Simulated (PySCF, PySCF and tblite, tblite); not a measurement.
# C₈H₁₀: conformers and averaged spectra, part 3 of 4

PySCF and tblite. Atoms count from 0. The steps go on from the part before.

### Step 7. Shieldings, conformer 2: PBE0/pcSseg-1

Job settings and geometry (Å):

```
{"job": {"xc": "PBE0", "basis": "pcSseg-1", "kind": "nmr", "pop": false}, "charge": 0, "multiplicity": 1}
C     -1.112937     2.538391    -1.314949
C     -0.792111     1.448415    -0.939598
C     -0.432656     0.122469    -0.468205
C     -1.284826    -0.230735     0.725556
C     -2.016668    -1.324346     0.813918
C      1.026297     0.027577    -0.053936
C      1.708239     1.072978     0.381667
C      1.597927    -1.353548    -0.130058
H     -1.384645     3.492371    -1.656113
H     -0.623180    -0.596218    -1.274395
H     -1.240753     0.481149     1.538598
H     -2.599441    -1.549662     1.691173
H     -2.070718    -2.042439     0.010909
H      1.272723     2.056550     0.427262
H      2.733906     0.985349     0.698567
H      0.963328    -2.053039     0.414003
H      1.647709    -1.684758    -1.167826
H      2.599046    -1.384186     0.291770
```

Output:

```text
coarse grid: 14888 points
cycle   1  E = -310.2117246685  dE =  1.026e+00  |g| = 4.805e-01  |ddm| = 3.945e+00
cycle   2  E = -310.2192503043  dE = -7.526e-03  |g| = 4.601e-01  |ddm| = 9.796e-01
cycle   3  E = -310.2714671301  dE = -5.222e-02  |g| = 9.211e-02  |ddm| = 4.455e-01
cycle   4  E = -310.2730538163  dE = -1.587e-03  |g| = 4.884e-02  |ddm| = 1.273e-01
cycle   5  E = -310.2736131582  dE = -5.593e-04  |g| = 1.490e-02  |ddm| = 4.619e-02
cycle   6  E = -310.2736627470  dE = -4.959e-05  |g| = 4.239e-03  |ddm| = 1.411e-02
cycle   7  E = -310.2736668746  dE = -4.128e-06  |g| = 1.065e-03  |ddm| = 3.976e-03
final grid: 143384 points
cycle   8  E = -310.3249658167  dE = -5.129e-05  |g| = 7.961e-03  |ddm| = 5.588e-02
cycle   9  E = -310.3249615356  dE =  4.281e-06  |g| = 8.970e-03  |ddm| = 1.785e-02
cycle  10  E = -310.3249818645  dE = -2.033e-05  |g| = 2.280e-03  |ddm| = 1.058e-02
cycle  11  E = -310.3249831284  dE = -1.264e-06  |g| = 3.861e-04  |ddm| = 2.093e-03
cycle  12  E = -310.3249831518  dE = -2.338e-08  |g| = 2.369e-04  |ddm| = 4.795e-04
cycle  13  E = -310.3249831650  dE = -1.323e-08  |g| = 4.719e-05  |ddm| = 1.920e-04
cycle  14  E = -310.3249831656  dE = -5.623e-10  |g| = 8.731e-06  |ddm| = 5.293e-05
converged SCF energy = -310.3249831656

GIAO shielding tensors (ppm)
atom      isotropic    diamagn.    paramagn.     s11        s22        s33       span
  0 C      107.039     258.426    -151.387     36.660     43.901    240.557    203.897
  1 C       97.885     262.041    -164.156     -5.392      2.237    296.811    302.203
  2 C      139.923     242.048    -102.125    131.550    140.724    147.495     15.945
  3 C       37.650     255.077    -217.427    -79.676     54.878    137.746    217.422
  4 C       65.523     253.218    -187.696    -43.034     81.947    157.656    200.689
  5 C       34.844     261.755    -226.912    -88.331     37.139    155.723    244.054
  6 C       67.018     252.402    -185.384    -38.666     83.976    155.745    194.411
  7 C      162.633     245.450     -82.817    142.682    158.106    187.111     44.429
  8 H       29.912      34.597      -4.686     24.849     25.097     39.789     14.939
  9 H       28.497      31.335      -2.838     24.935     29.109     31.446      6.511
 10 H       25.954      31.649      -5.696     23.430     25.167     29.263      5.832
 11 H       26.466      28.674      -2.209     23.716     25.331     30.350      6.633
 12 H       26.459      31.052      -4.593     22.737     25.901     30.740      8.003
 13 H       25.901      31.993      -6.091     23.060     24.442     30.203      7.144
 14 H       26.320      30.628      -4.308     23.792     25.120     30.049      6.257
 15 H       29.659      29.773      -0.114     25.086     30.025     33.866      8.781
 16 H       29.995      28.822       1.173     26.217     27.995     35.773      9.556
 17 H       29.897      29.219       0.678     25.586     28.455     35.651     10.066
```

Wall time 20 s (1 thread of Arm Neoverse V2, shared host); peak memory 0.79 GiB.

This run: HOMO -7.24 eV, LUMO -0.17 eV; dipole 0.76 D.

### Step 8. Shieldings, conformer 3: PBE0/pcSseg-1

Job settings and geometry (Å):

```
{"job": {"xc": "PBE0", "basis": "pcSseg-1", "kind": "nmr", "pop": false}, "charge": 0, "multiplicity": 1}
C     -0.281855     2.869903    -0.409075
C      0.046775     1.774891    -0.055625
C      0.438297     0.431665     0.341591
C      1.350511    -0.158554    -0.703159
C      2.514759    -0.712483    -0.426955
C     -0.791794    -0.440253     0.526781
C     -1.033913    -1.037964     1.681068
C     -1.685406    -0.584484    -0.665468
H     -0.563555     3.837708    -0.699833
H      0.975611     0.493407     1.294695
H      0.989860    -0.102521    -1.721033
H      3.141577    -1.133642    -1.194763
H      2.893041    -0.771469     0.580882
H     -0.382570    -0.932624     2.532564
H     -1.899905    -1.662953     1.822607
H     -1.891405     0.391458    -1.102851
H     -1.204225    -1.199974    -1.425722
H     -2.624563    -1.055794    -0.387361
```

Output:

```text
coarse grid: 14888 points
cycle   1  E = -310.2114007748  dE =  1.027e+00  |g| = 4.799e-01  |ddm| = 3.913e+00
cycle   2  E = -310.2202350822  dE = -8.834e-03  |g| = 4.542e-01  |ddm| = 9.378e-01
cycle   3  E = -310.2704546246  dE = -5.022e-02  |g| = 9.553e-02  |ddm| = 4.165e-01
cycle   4  E = -310.2721254465  dE = -1.671e-03  |g| = 5.164e-02  |ddm| = 1.226e-01
cycle   5  E = -310.2727637892  dE = -6.383e-04  |g| = 1.229e-02  |ddm| = 4.441e-02
cycle   6  E = -310.2727964959  dE = -3.271e-05  |g| = 4.145e-03  |ddm| = 1.220e-02
cycle   7  E = -310.2728004757  dE = -3.980e-06  |g| = 1.118e-03  |ddm| = 3.888e-03
final grid: 143384 points
cycle   8  E = -310.3241775335  dE = -4.595e-05  |g| = 8.111e-03  |ddm| = 5.021e-02
cycle   9  E = -310.3241720992  dE =  5.434e-06  |g| = 9.314e-03  |ddm| = 1.684e-02
cycle  10  E = -310.3241938417  dE = -2.174e-05  |g| = 2.566e-03  |ddm| = 1.016e-02
cycle  11  E = -310.3241954292  dE = -1.588e-06  |g| = 3.956e-04  |ddm| = 2.168e-03
cycle  12  E = -310.3241954559  dE = -2.667e-08  |g| = 2.217e-04  |ddm| = 4.580e-04
cycle  13  E = -310.3241954675  dE = -1.159e-08  |g| = 4.682e-05  |ddm| = 1.784e-04
cycle  14  E = -310.3241954680  dE = -5.655e-10  |g| = 8.336e-06  |ddm| = 5.708e-05
converged SCF energy = -310.3241954680

GIAO shielding tensors (ppm)
atom      isotropic    diamagn.    paramagn.     s11        s22        s33       span
  0 C      108.353     257.403    -149.049     36.877     45.295    242.888    206.012
  1 C       97.703     266.541    -168.838     -2.448     -0.440    295.998    298.446
  2 C      137.143     238.652    -101.509    129.095    135.738    146.595     17.500
  3 C       39.791     255.868    -216.077    -83.804     53.190    149.988    233.791
  4 C       64.531     252.962    -188.432    -45.025     80.060    158.557    203.582
  5 C       31.941     260.802    -228.861    -91.365     34.557    152.632    243.997
  6 C       69.441     251.701    -182.260    -28.839     95.336    141.826    170.666
  7 C      166.208     246.062     -79.854    154.565    158.176    185.884     31.319
  8 H       30.025      34.236      -4.210     24.895     25.218     39.963     15.068
  9 H       28.046      32.010      -3.963     25.780     27.249     31.111      5.331
 10 H       25.417      31.546      -6.129     22.181     24.599     29.471      7.289
 11 H       26.394      28.685      -2.291     23.655     25.162     30.365      6.710
 12 H       26.344      31.190      -4.845     22.927     25.436     30.669      7.742
 13 H       26.566      31.840      -5.274     23.433     25.227     31.039      7.606
 14 H       26.674      30.441      -3.767     24.148     24.923     30.951      6.803
 15 H       29.150      29.427      -0.277     24.267     29.894     33.288      9.021
 16 H       29.808      29.409       0.398     25.345     28.832     35.247      9.902
 17 H       29.980      29.352       0.627     25.949     28.515     35.476      9.527
```

Run time: 21 s. Hardware: 1 thread of Arm Neoverse V2, shared host; peak memory 0.86 GiB.

In short: HOMO -7.29 eV, LUMO -0.06 eV; dipole 0.52 D.

### Step 9. Shieldings, conformer 4: PBE0/pcSseg-1

Job settings and geometry (Å):

```
{"job": {"xc": "PBE0", "basis": "pcSseg-1", "kind": "nmr", "pop": false}, "charge": 0, "multiplicity": 1}
C      0.233493     1.156811    -2.581771
C      0.320707     0.824733    -1.435530
C      0.430412     0.379409    -0.053517
C      1.552381    -0.616880     0.046658
C      2.507282    -0.558060     0.954620
C     -0.910960    -0.171723     0.405192
C     -1.072282    -1.414054     0.826332
C     -2.033362     0.818910     0.354335
H      0.157695     1.463830    -3.581947
H      0.665128     1.253147     0.570244
H      1.539488    -1.401667    -0.697783
H      3.298280    -1.287438     0.998611
H      2.538003     0.220760     1.699769
H     -0.261608    -2.120399     0.870497
H     -2.034420    -1.772240     1.152893
H     -2.964284     0.367226     0.686489
H     -1.812914     1.675122     0.992324
H     -2.161799     1.188830    -0.662451
```

Output:

```text
coarse grid: 14888 points
cycle   1  E = -310.2107200233  dE =  1.029e+00  |g| = 4.820e-01  |ddm| = 3.940e+00
cycle   2  E = -310.2179665461  dE = -7.247e-03  |g| = 4.629e-01  |ddm| = 9.601e-01
cycle   3  E = -310.2702484590  dE = -5.228e-02  |g| = 9.883e-02  |ddm| = 4.440e-01
cycle   4  E = -310.2721207776  dE = -1.872e-03  |g| = 5.051e-02  |ddm| = 1.270e-01
cycle   5  E = -310.2727174027  dE = -5.966e-04  |g| = 1.402e-02  |ddm| = 4.439e-02
cycle   6  E = -310.2727617932  dE = -4.439e-05  |g| = 4.036e-03  |ddm| = 1.349e-02
cycle   7  E = -310.2727655948  dE = -3.802e-06  |g| = 1.019e-03  |ddm| = 3.726e-03
final grid: 143384 points
cycle   8  E = -310.3238603345  dE = -5.132e-05  |g| = 7.937e-03  |ddm| = 5.844e-02
cycle   9  E = -310.3238580362  dE =  2.298e-06  |g| = 8.493e-03  |ddm| = 1.645e-02
cycle  10  E = -310.3238764073  dE = -1.837e-05  |g| = 2.131e-03  |ddm| = 9.410e-03
cycle  11  E = -310.3238775010  dE = -1.094e-06  |g| = 3.871e-04  |ddm| = 1.904e-03
cycle  12  E = -310.3238775276  dE = -2.662e-08  |g| = 2.048e-04  |ddm| = 4.506e-04
cycle  13  E = -310.3238775375  dE = -9.835e-09  |g| = 4.518e-05  |ddm| = 1.710e-04
cycle  14  E = -310.3238775380  dE = -5.172e-10  |g| = 9.267e-06  |ddm| = 5.562e-05
converged SCF energy = -310.3238775380

GIAO shielding tensors (ppm)
atom      isotropic    diamagn.    paramagn.     s11        s22        s33       span
  0 C      109.262     257.638    -148.376     40.532     42.911    244.342    203.810
  1 C       97.690     268.442    -170.752     -4.221      1.188    296.104    300.326
  2 C      141.273     239.396     -98.123    132.659    135.657    155.502     22.842
  3 C       39.444     254.825    -215.381    -82.658     51.752    149.239    231.897
  4 C       62.550     253.343    -190.794    -49.320     78.250    158.719    208.039
  5 C       32.705     261.254    -228.549    -86.606     32.812    151.910    238.516
  6 C       68.978     252.757    -183.779    -31.376     82.428    155.881    187.257
  7 C      161.186     245.312     -84.125    144.181    152.736    186.642     42.462
  8 H       30.086      34.529      -4.443     24.953     25.219     40.088     15.135
  9 H       28.330      30.565      -2.235     25.724     27.293     31.973      6.249
 10 H       25.437      31.669      -6.232     22.924     25.301     28.086      5.162
 11 H       26.205      28.533      -2.328     23.171     25.338     30.107      6.937
 12 H       26.342      31.102      -4.759     22.688     25.390     30.950      8.262
 13 H       26.596      32.267      -5.671     23.939     24.537     31.313      7.374
 14 H       26.446      30.668      -4.222     24.185     25.007     30.147      5.962
 15 H       29.792      29.130       0.662     25.704     28.375     35.296      9.593
 16 H       29.994      28.734       1.260     26.228     28.220     35.534      9.306
 17 H       29.005      28.830       0.175     24.188     29.664     33.164      8.976
```

Run time: 20 s. Hardware: 1 thread of Arm Neoverse V2, shared host; peak memory 0.79 GiB.

Key values: HOMO -7.36 eV, LUMO 0.05 eV; dipole 0.42 D.

### Step 10. Shieldings, conformer 5: PBE0/pcSseg-1

Job settings and geometry (Å):

```
{"job": {"xc": "PBE0", "basis": "pcSseg-1", "kind": "nmr", "pop": false}, "charge": 0, "multiplicity": 1}
C      1.173386     2.713094     0.435207
C      0.656070     1.761768    -0.073568
C      0.006230     0.607300    -0.674910
C     -1.482250     0.672350    -0.412017
C     -2.255200    -0.373130    -0.191289
C      0.628927    -0.679568    -0.176382
C      1.003269    -1.632585    -1.013408
C      0.776755    -0.792952     1.308581
H      1.636421     3.546901     0.871872
H      0.150747     0.676167    -1.763080
H     -1.897012     1.671928    -0.436382
H     -3.314615    -0.266856    -0.029661
H     -1.865494    -1.377665    -0.168918
H      0.897433    -1.534602    -2.081251
H      1.432460    -2.556472    -0.662858
H      1.517137    -0.075382     1.661772
H     -0.166480    -0.561010     1.801323
H      1.093459    -1.792969     1.593311
```

Output:

```text
coarse grid: 14888 points
cycle   1  E = -310.2120094956  dE =  1.030e+00  |g| = 4.807e-01  |ddm| = 3.960e+00
cycle   2  E = -310.2187630558  dE = -6.754e-03  |g| = 4.625e-01  |ddm| = 9.559e-01
cycle   3  E = -310.2709930222  dE = -5.223e-02  |g| = 9.843e-02  |ddm| = 4.460e-01
cycle   4  E = -310.2728297371  dE = -1.837e-03  |g| = 5.206e-02  |ddm| = 1.289e-01
cycle   5  E = -310.2734680191  dE = -6.383e-04  |g| = 1.350e-02  |ddm| = 4.620e-02
cycle   6  E = -310.2735085438  dE = -4.052e-05  |g| = 4.317e-03  |ddm| = 1.371e-02
cycle   7  E = -310.2735129506  dE = -4.407e-06  |g| = 9.778e-04  |ddm| = 3.815e-03
final grid: 143384 points
cycle   8  E = -310.3241385996  dE = -5.036e-05  |g| = 7.950e-03  |ddm| = 5.130e-02
cycle   9  E = -310.3241355945  dE =  3.005e-06  |g| = 8.655e-03  |ddm| = 1.680e-02
cycle  10  E = -310.3241544659  dE = -1.887e-05  |g| = 2.252e-03  |ddm| = 1.001e-02
cycle  11  E = -310.3241556823  dE = -1.216e-06  |g| = 4.045e-04  |ddm| = 2.018e-03
cycle  12  E = -310.3241557146  dE = -3.228e-08  |g| = 1.841e-04  |ddm| = 4.741e-04
cycle  13  E = -310.3241557223  dE = -7.721e-09  |g| = 4.886e-05  |ddm| = 1.497e-04
cycle  14  E = -310.3241557229  dE = -6.015e-10  |g| = 9.574e-06  |ddm| = 5.639e-05
converged SCF energy = -310.3241557229

GIAO shielding tensors (ppm)
atom      isotropic    diamagn.    paramagn.     s11        s22        s33       span
  0 C      109.063     258.162    -149.099     37.273     43.819    246.095    208.822
  1 C       97.180     266.629    -169.450     -5.820      2.509    294.850    300.670
  2 C      141.863     240.557     -98.694    133.886    138.281    153.421     19.535
  3 C       40.412     255.189    -214.777    -77.296     53.996    144.536    221.832
  4 C       64.607     254.858    -190.251    -50.297     72.113    172.006    222.302
  5 C       35.527     261.027    -225.499    -86.489     37.112    155.959    242.447
  6 C       64.785     251.903    -187.118    -40.238     91.573    143.021    183.260
  7 C      165.422     245.919     -80.496    151.738    159.287    185.242     33.504
  8 H       30.082      34.613      -4.532     24.861     25.216     40.169     15.308
  9 H       27.719      29.813      -2.094     24.249     26.755     32.153      7.905
 10 H       25.507      30.380      -4.873     23.247     24.674     28.599      5.352
 11 H       26.194      28.468      -2.274     23.665     25.372     29.545      5.880
 12 H       26.341      32.228      -5.887     23.237     24.759     31.028      7.790
 13 H       26.560      31.346      -4.787     22.921     25.329     31.429      8.507
 14 H       26.297      30.673      -4.376     23.123     25.118     30.650      7.527
 15 H       29.230      29.222       0.009     24.050     29.211     34.431     10.381
 16 H       29.740      30.161      -0.421     25.459     29.987     33.773      8.313
 17 H       30.114      30.045       0.069     26.256     28.476     35.608      9.352
```

Run time: 20 s. Hardware: 1 thread of Arm Neoverse V2, shared host; peak memory 0.86 GiB.

Key values: HOMO -7.40 eV, LUMO 0.10 eV; dipole 0.36 D.

(Continued in part 4 of 4.)
